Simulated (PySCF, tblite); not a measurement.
# C7H17NP+: geometry, infrared bands and NMR shifts

What infrared bands and NMR shifts should C7H17NP+ (`C=C[P+](C)(C)N(C)CC`) show?

Programs: tblite 0.8.0 and PySCF 2.14.0, with density-fitted response routines of our own. Each step states its level of theory. These are calculated values for one molecule in the gas phase, unless marked as measured. Atoms count from 0, in the outputs and in this text.

**1. Starting geometry**

26 atoms, charge 1, multiplicity 1; geometry from: force field or distance geometry start.

Bonds of the start (Å): C0–C1 1.32, C1–P2 1.75, P2–C3 1.78, P2–C4 1.78, P2–N5 1.63, N5–C6 1.46, N5–C7 1.48, C7–C8 1.52, C0–H9 1.09, C0–H10 1.09, C1–H11 1.09, C3–H12 1.11, C3–H13 1.10, C3–H14 1.08, C4–H15 1.10, C4–H16 1.09, C4–H17 1.09, C6–H18 1.10, C6–H19 1.09, C6–H20 1.09, C7–H21 1.10, C7–H22 1.09, C8–H23 1.10, C8–H24 1.10, C8–H25 1.09.

**2. Relaxing the molecule with GFN2-xTB**

What the job is given:

```
{"job": {"kind": "relax", "xc": "GFN2-xTB", "basis": "xTB"}, "charge": 1, "multiplicity": 1}
C     -2.022600     1.865200    -0.928200
C     -1.556300     1.318800     0.184300
P     -0.751100    -0.231200     0.246300
C     -1.995200    -1.420600    -0.224400
C     -0.383800    -0.560200     1.956200
N      0.564500    -0.420800    -0.704000
C      1.337100    -1.657900    -0.618700
C      1.454000     0.721600    -0.997800
C      2.249700     1.220300     0.192900
H     -2.523300     2.835600    -0.907300
H     -1.937300     1.359600    -1.884600
H     -1.674500     1.867400     1.121700
H     -2.902300    -1.306200     0.400800
H     -1.625200    -2.448400    -0.066600
H     -2.277100    -1.312200    -1.266100
H      0.343200     0.154000     2.357800
H      0.026900    -1.562600     2.074300
H     -1.286700    -0.497800     2.563900
H      1.921000    -1.705500     0.314400
H      2.017800    -1.777800    -1.462300
H      0.663100    -2.519400    -0.625700
H      0.844300     1.543900    -1.396700
H      2.144100     0.465500    -1.802000
H      1.580500     1.599500     0.976400
H      2.897900     2.051100    -0.116400
H      2.870300     0.440700     0.625200
```

Started as:

```
$ OMP_NUM_THREADS=1 python probes_run.py task.json out
```

One launch serves the whole session: the jobs run in the order shown.

Standard output:

```text
step      E/eV     max force
  0    -780.25381    1.782
  1    -780.37167    0.586
  2    -780.40273    0.350
  3    -780.41891    0.286
  4    -780.42981    0.218
  5    -780.43701    0.172
  6    -780.44321    0.187
  7    -780.44860    0.224
  8    -780.45299    0.126
  9    -780.45607    0.112
 10    -780.45853    0.107
 11    -780.46125    0.104
 12    -780.46364    0.095
 13    -780.46563    0.098
 14    -780.46752    0.121
 15    -780.46967    0.128
 16    -780.47200    0.108
 17    -780.47421    0.103
 18    -780.47608    0.097
 19    -780.47776    0.107
 20    -780.47952    0.112
 21    -780.48136    0.093
 22    -780.48311    0.095
 23    -780.48459    0.082
 24    -780.48586    0.073
 25    -780.48703    0.081
 26    -780.48816    0.063
 27    -780.48904    0.058
 28    -780.48956    0.040
 29    -780.48992    0.038
 30    -780.49031    0.045
 31    -780.49079    0.065
 32    -780.49128    0.057
 33    -780.49174    0.048
 34    -780.49218    0.039
 35    -780.49261    0.048
 36    -780.49301    0.056
 37    -780.49330    0.037
 38    -780.49353    0.028
 39    -780.49376    0.029
 40    -780.49403    0.042
 41    -780.49432    0.047
 42    -780.49461    0.043
 43    -780.49492    0.039
 44    -780.49529    0.040
 45    -780.49572    0.054
 46    -780.49609    0.046
 47    -780.49635    0.033
 48    -780.49657    0.032
 49    -780.49684    0.039
 50    -780.49716    0.048
 51    -780.49748    0.044
 52    -780.49771    0.029
 53    -780.49786    0.027
 54    -780.49800    0.038
 55    -780.49818    0.043
 56    -780.49838    0.039
 57    -780.49859    0.032
 58    -780.49879    0.034
 59    -780.49901    0.035
 60    -780.49924    0.027
 61    -780.49942    0.025
 62    -780.49955    0.024
 63    -780.49967    0.024
 64    -780.49980    0.025
 65    -780.49995    0.027
 66    -780.50011    0.035
 67    -780.50024    0.026
 68    -780.50038    0.024
 69    -780.50055    0.025
 70    -780.50081    0.027
 71    -780.50098    0.033
 72    -780.50115    0.031
 73    -780.50127    0.021
 74    -780.50138    0.023
 75    -780.50147    0.022
 76    -780.50154    0.014
 77    -780.50158    0.015
 78    -780.50162    0.014
 79    -780.50165    0.016
 80    -780.50169    0.016
 81    -780.50174    0.014
 82    -780.50177    0.014
 83    -780.50181    0.013
 84    -780.50185    0.013
 85    -780.50190    0.016
 86    -780.50198    0.026
 87    -780.50207    0.029
 88    -780.50216    0.020
 89    -780.50224    0.015
 90    -780.50229    0.014
 91    -780.50235    0.020
 92    -780.50241    0.017
 93    -780.50246    0.013
 94    -780.50250    0.013
 95    -780.50254    0.018
 96    -780.50258    0.021
 97    -780.50263    0.015
 98    -780.50267    0.015
 99    -780.50271    0.014
100    -780.50275    0.015
101    -780.50280    0.020
102    -780.50286    0.022
103    -780.50292    0.020
104    -780.50297    0.017
105    -780.50303    0.018
106    -780.50310    0.018
107    -780.50315    0.014
108    -780.50318    0.013
109    -780.50322    0.014
110    -780.50326    0.015
111    -780.50330    0.015
112    -780.50334    0.013
113    -780.50337    0.012
114    -780.50339    0.010
```

Along the way: (not every step is listed)

| step | energy from step 0 (eV) | largest force (eV/Å) |
| --- | --- | --- |
| 0 | 0.0000 | 1.7822 |
| 1 | -0.1179 | 0.5855 |
| 2 | -0.1489 | 0.3496 |
| 3 | -0.1651 | 0.2864 |
| 4 | -0.1760 | 0.2184 |
| 5 | -0.1832 | 0.1725 |
| 6 | -0.1894 | 0.1874 |
| 7 | -0.1948 | 0.2238 |
| 8 | -0.1992 | 0.1265 |
| 18 | -0.2223 | 0.0965 |
| 28 | -0.2357 | 0.0400 |
| 38 | -0.2397 | 0.0275 |
| 48 | -0.2428 | 0.0320 |
| 58 | -0.2450 | 0.0342 |
| 68 | -0.2466 | 0.0237 |
| 78 | -0.2478 | 0.0144 |
| 88 | -0.2483 | 0.0199 |
| 98 | -0.2489 | 0.0150 |
| 108 | -0.2494 | 0.0127 |
| 109 | -0.2494 | 0.0144 |
| 110 | -0.2494 | 0.0146 |
| 111 | -0.2495 | 0.0153 |
| 112 | -0.2495 | 0.0126 |
| 113 | -0.2496 | 0.0123 |
| 114 | -0.2496 | 0.0103 |

Close pairs (by a distance rule), those that changed most:

| bond | before (Å) | after (Å) | change (Å) |
| --- | --- | --- | --- |
| C1–P2 | 1.748 | 1.799 | +0.051 |
| P2–C4 | 1.780 | 1.823 | +0.044 |
| P2–C3 | 1.784 | 1.814 | +0.030 |
| P2–N5 | 1.634 | 1.656 | +0.022 |
| C3–H12 | 1.108 | 1.089 | -0.019 |
| C3–H13 | 1.104 | 1.088 | -0.015 |
| C0–H9 | 1.092 | 1.078 | -0.014 |
| N5–C7 | 1.477 | 1.464 | -0.014 |

The end geometry stands in the next job.

**3. Vibrational analysis with GFN2-xTB**

What the job is given:

```
{"job": {"kind": "ir", "xc": "GFN2-xTB", "basis": "xTB"}, "charge": 1, "multiplicity": 1}
C     -2.045739     1.813586    -0.926717
C     -1.393403     1.407768     0.152653
P     -0.725365    -0.255417     0.303416
C     -1.949528    -1.467430    -0.265762
C     -0.420384    -0.590010     2.069534
N      0.586318    -0.392515    -0.698520
C      1.296483    -1.668569    -0.693320
C      1.430551     0.773732    -0.963070
C      2.216426     1.260107     0.246378
H     -2.453913     2.808867    -0.995024
H     -2.189742     1.177760    -1.785615
H     -1.255949     2.048194     1.014217
H     -2.926023    -1.189922     0.128073
H     -1.703825    -2.465690     0.091389
H     -1.983829    -1.470475    -1.353839
H      0.215836     0.178748     2.505288
H      0.070849    -1.557652     2.172996
H     -1.368768    -0.615985     2.603281
H      2.111768    -1.692962     0.032881
H      1.715781    -1.836690    -1.685603
H      0.605579    -2.480435    -0.473495
H      0.789990     1.577972    -1.332422
H      2.112589     0.489722    -1.766665
H      1.541019     1.654433     1.004477
H      2.892369     2.055942    -0.051868
H      2.809865     0.459536     0.680610
```

Standard output:

```text
mode    cm-1     km/mol
  1     -29.6      0.41
  2      50.1      0.04
  3      79.9      0.58
  4     126.5      0.22
  5     131.2      0.81
  6     147.7      0.14
  7     156.1      0.21
  8     170.2      0.01
  9     197.7      0.39
 10     215.8      2.59
 11     230.4      4.06
 12     236.7      2.27
 13     242.5      0.10
 14     308.4      3.05
 15     371.9      0.40
 16     383.2     11.22
 17     456.2     15.35
 18     548.3     10.81
 19     620.6      0.53
 20     723.5      8.38
 21     758.8     17.52
 22     772.1     21.58
 23     808.5      0.67
 24     815.8     15.38
 25     838.9    106.29
 26     887.4    103.10
 27     899.0    106.42
 28     920.8      6.16
 29     950.1     86.32
 30     995.6      5.54
 31    1003.5     41.03
 32    1025.0     73.42
 33    1061.1      4.20
 34    1083.7      3.29
 35    1092.4      7.23
 36    1176.6     62.31
 37    1206.6     22.13
 38    1225.6      0.28
 39    1284.3     19.97
 40    1314.7     38.41
 41    1315.6     32.28
 42    1323.5      2.96
 43    1372.1     17.95
 44    1398.3      3.47
 45    1399.6      8.84
 46    1404.8      4.80
 47    1407.4      7.34
 48    1409.1     12.75
 49    1418.2     10.23
 50    1458.6      4.93
 51    1463.0     14.20
 52    1480.2      1.61
 53    1485.5      9.93
 54    1488.7     14.37
 55    1645.8      6.90
 56    2970.9      8.29
 57    2974.9     20.81
 58    2989.7      7.41
 59    2997.6      1.16
 60    3008.0      7.08
 61    3010.1      2.13
 62    3010.7      4.89
 63    3011.5      1.14
 64    3013.1      3.47
 65    3018.0     11.55
 66    3019.5     25.43
 67    3027.4     10.32
 68    3042.6      1.03
 69    3047.7     19.03
 70    3065.5      4.41
 71    3096.2      1.94
 72    3126.2      1.07
```

The strongest bands and the atoms that carry them (share of the mass-weighted mode):

| cm⁻¹ | km/mol | atoms |
| --- | --- | --- |
| 839 | 106.3 | P2 28 %, H14 19 %, H15 14 %, C3 14 % |
| 887 | 103.1 | H12 21 %, P2 14 %, H17 12 % |
| 899 | 106.4 | H13 16 %, P2 15 %, H15 14 %, H14 12 % |
| 950 | 86.3 | N5 20 %, H24 17 %, H20 14 %, C8 12 % |
| 1004 | 41.0 | H10 51 %, H11 34 % |
| 1025 | 73.4 | C6 15 %, H24 14 %, C7 14 %, N5 13 % |
| 1177 | 62.3 | N5 49 %, C7 18 %, C6 10 % |
| 1315 | 38.4 | H14 15 %, H12 14 %, H17 13 %, H13 13 % |

**4. Chemical shifts: PBE0/pcSseg-1**

The job, as its differences from that of step 3:

```diff
@@ -1,2 +1,2 @@
-{"job": {"kind": "ir", "xc": "GFN2-xTB", "basis": "xTB"}, "charge": 1, "multiplicity": 1}
+{"job": {"kind": "nmr", "xc": "PBE0", "basis": "pcSseg-1"}, "charge": 1, "multiplicity": 1}
 C     -2.045739     1.813586    -0.926717
```

Level: GIAO PBE0/pcSseg-1 NMR shielding, non-relativistic, gas phase.

Standard output:

```text
coarse grid: 20832 points
cycle   1  E = -672.1366157023  dE =  1.172e+00  |g| = 5.147e-01  |ddm| = 4.388e+00
cycle   2  E = -672.1290579840  dE =  7.558e-03  |g| = 5.454e-01  |ddm| = 1.024e+00
cycle   3  E = -672.1992858693  dE = -7.023e-02  |g| = 7.663e-02  |ddm| = 5.679e-01
cycle   4  E = -672.2003329768  dE = -1.047e-03  |g| = 4.240e-02  |ddm| = 9.257e-02
cycle   5  E = -672.2007867982  dE = -4.538e-04  |g| = 6.312e-03  |ddm| = 3.495e-02
cycle   6  E = -672.2007954348  dE = -8.637e-06  |g| = 1.855e-03  |ddm| = 7.308e-03
final grid: 192704 points
cycle   7  E = -672.2537539329  dE = -6.182e-05  |g| = 1.064e-02  |ddm| = 4.716e-02
cycle   8  E = -672.2537495818  dE =  4.351e-06  |g| = 1.160e-02  |ddm| = 1.829e-02
cycle   9  E = -672.2537821915  dE = -3.261e-05  |g| = 8.187e-04  |ddm| = 1.006e-02
cycle  10  E = -672.2537823222  dE = -1.307e-07  |g| = 3.403e-04  |ddm| = 1.153e-03
cycle  11  E = -672.2537823468  dE = -2.462e-08  |g| = 8.563e-05  |ddm| = 3.590e-04
cycle  12  E = -672.2537823484  dE = -1.549e-09  |g| = 2.591e-05  |ddm| = 9.198e-05
cycle  13  E = -672.2537823485  dE = -1.505e-10  |g| = 8.143e-06  |ddm| = 2.523e-05
converged SCF energy = -672.2537823485

GIAO shielding tensors (ppm)
atom      isotropic    diamagn.    paramagn.     s11        s22        s33       span
  0 C       27.392     255.137    -227.745   -103.749     10.244    175.681    279.431
  1 C       60.629     267.112    -206.483    -48.152     75.593    154.447    202.599
  2 P      284.833     972.589    -687.756    234.229    275.486    344.782    110.553
  3 C      170.664     256.661     -85.997    149.315    169.509    193.166     43.851
  4 C      171.712     258.400     -86.688    156.117    168.742    190.276     34.160
  5 N      216.282     336.699    -120.416    184.786    219.810    244.251     59.466
  6 C      152.448     248.940     -96.492    131.014    138.644    187.686     56.672
  7 C      137.672     248.580    -110.908    112.654    126.850    173.512     60.858
  8 C      172.346     251.647     -79.301    153.926    177.817    185.294     31.368
  9 H       24.065      28.065      -4.000     20.804     23.629     27.763      6.960
 10 H       24.580      32.379      -7.800     18.856     24.208     30.676     11.820
 11 H       25.209      33.287      -8.078     23.322     24.514     27.792      4.470
 12 H       29.916      30.109      -0.193     25.548     27.018     37.181     11.633
 13 H       29.268      31.112      -1.845     24.893     27.684     35.226     10.333
 14 H       29.626      31.938      -2.312     25.453     27.082     36.342     10.888
 15 H       29.794      32.794      -3.000     25.094     28.123     36.166     11.072
 16 H       29.477      32.120      -2.643     25.267     28.098     35.066      9.799
 17 H       29.949      30.405      -0.456     25.390     27.053     37.402     12.012
 18 H       28.674      31.907      -3.233     24.050     26.850     35.121     11.071
 19 H       28.680      30.418      -1.738     23.910     25.543     36.587     12.677
 20 H       29.147      32.699      -3.552     23.684     28.825     34.933     11.249
 21 H       28.188      34.095      -5.906     23.132     28.674     32.759      9.627
 22 H       28.735      31.955      -3.221     23.294     27.824     35.085     11.791
 23 H       31.140      33.837      -2.698     26.444     31.730     35.245      8.801
 24 H       30.334      28.701       1.633     25.594     26.417     38.991     13.398
 25 H       30.102      31.821      -1.718     25.847     29.386     35.075      9.227
```

It took 57 s on 1 thread of Arm Neoverse V1, shared host; peak memory 1.1 GiB.

The references, computed at this level on geometries of the same kind, shield at (ppm): 1H TMS 31.72, 13C TMS 186.9, 15N NH3 267.7, 31P H3PO4 318.4. Their shielding less the atom's gives the shift. The references are single molecules in the gas phase, so shifts against H2O, NH3 or PH3 are not on the usual liquid scales. Atoms listed in one row are averaged.

| atoms | environment | σ (ppm) | δ (ppm) |
| --- | --- | --- | --- |
| C0 | terminal =CH2 carbon | 27.4 | 159.5 |
| C1 | alkene CH | 60.6 | 126.3 |
| C7 | sp3 CH2 bonded to N | 137.7 | 49.3 |
| C6 | methyl carbon bonded to N | 152.4 | 34.5 |
| C3, C4 | methyl carbon bonded to P | 171.2 | 15.7 |
| C8 | methyl carbon | 172.3 | 14.6 |
| H9 | hydrogen on a terminal =CH2 carbon | 24.07 | 7.65 |
| H10 | hydrogen on a terminal =CH2 carbon | 24.58 | 7.14 |
| H11 | hydrogen on an alkene CH | 25.21 | 6.51 |
| H21, H22 | hydrogen on an sp3 CH2 bonded to N | 28.46 | 3.26 |
| H18, H19, H20 | hydrogen on a methyl carbon bonded to N | 28.83 | 2.88 |
| H12, H13, H14, H15, H16, H17 | hydrogen on a methyl carbon bonded to P | 29.67 | 2.05 |
| H23, H24, H25 | hydrogen on a methyl carbon | 30.53 | 1.19 |
| P2 | phosphorus bonded to 3 C, N | 284.8 | 33.5 |
| N5 | nitrogen bonded to 2 C, P | 216.3 | 51.4 |

The run also stored atomic charges by several schemes (e):

| atoms | Mulliken | IAO | Hirshfeld | ESP fit |
| --- | --- | --- | --- | --- |
| C0 | -0.05 | -0.21 | -0.01 | -0.20 |
| C1 | -0.44 | -0.40 | -0.07 | -0.34 |
| P2 | 0.70 | 1.34 | 0.50 | 0.90 |
| C3, C4 | -0.42 | -0.66 | -0.13 | -0.70 |
| N5 | -0.74 | -0.46 | -0.11 | -0.43 |
| C6 | -0.08 | -0.31 | -0.05 | -0.33 |
| C7 | -0.06 | -0.15 | -0.01 | 0.08 |
| C8 | -0.29 | -0.43 | -0.12 | -0.31 |

Mayer bond orders: C0–C1 1.92, C1–P2 0.99, P2–C3 1.07, P2–C4 1.02, P2–N5 1.09, N5–C6 0.90, N5–C7 0.89, C7–C8 1.06.

**5. Summary of results**

| quantity | value |
| --- | --- |
| strongest single infrared mode (GFN2-xTB) | 899 cm⁻¹, 106 km/mol |
| zero-point energy (GFN2-xTB) | 140.7 kcal/mol |
| 13C shifts against TMS (PBE0/pcSseg-1, means over atoms taken as alike) | 159.5, 126.3, 49.3, 34.5, 15.7, 14.6 ppm |
| 1H shifts against TMS (PBE0/pcSseg-1, means over atoms taken as alike) | 7.65, 7.14, 6.51, 3.26, 2.88, 2.05, 1.19 ppm |
| 31P shifts against H3PO4 (PBE0/pcSseg-1) | 33.5 ppm |
| 15N shifts against NH3 (PBE0/pcSseg-1) | 51.4 ppm |

What this shows: The optimisation took 114 steps and gained 0.250 eV; among the bonded pairs, C1–P2 changed most, from 1.748 to 1.799 Å. The lowest mode is imaginary (30i cm⁻¹), so the xTB geometry is not a minimum. The strongest single mode, at 899 cm⁻¹, has its largest shares on H13, P2, H15 and H14 (the list is cut at 4 atoms). GFN2-xTB is a fitted tight-binding method: band positions and strengths are rough. Its intensities can rank the bands wrongly. At PBE0/pcSseg-1: The largest span, 279 ppm, is at C0, where the paramagnetic term is -228 ppm.
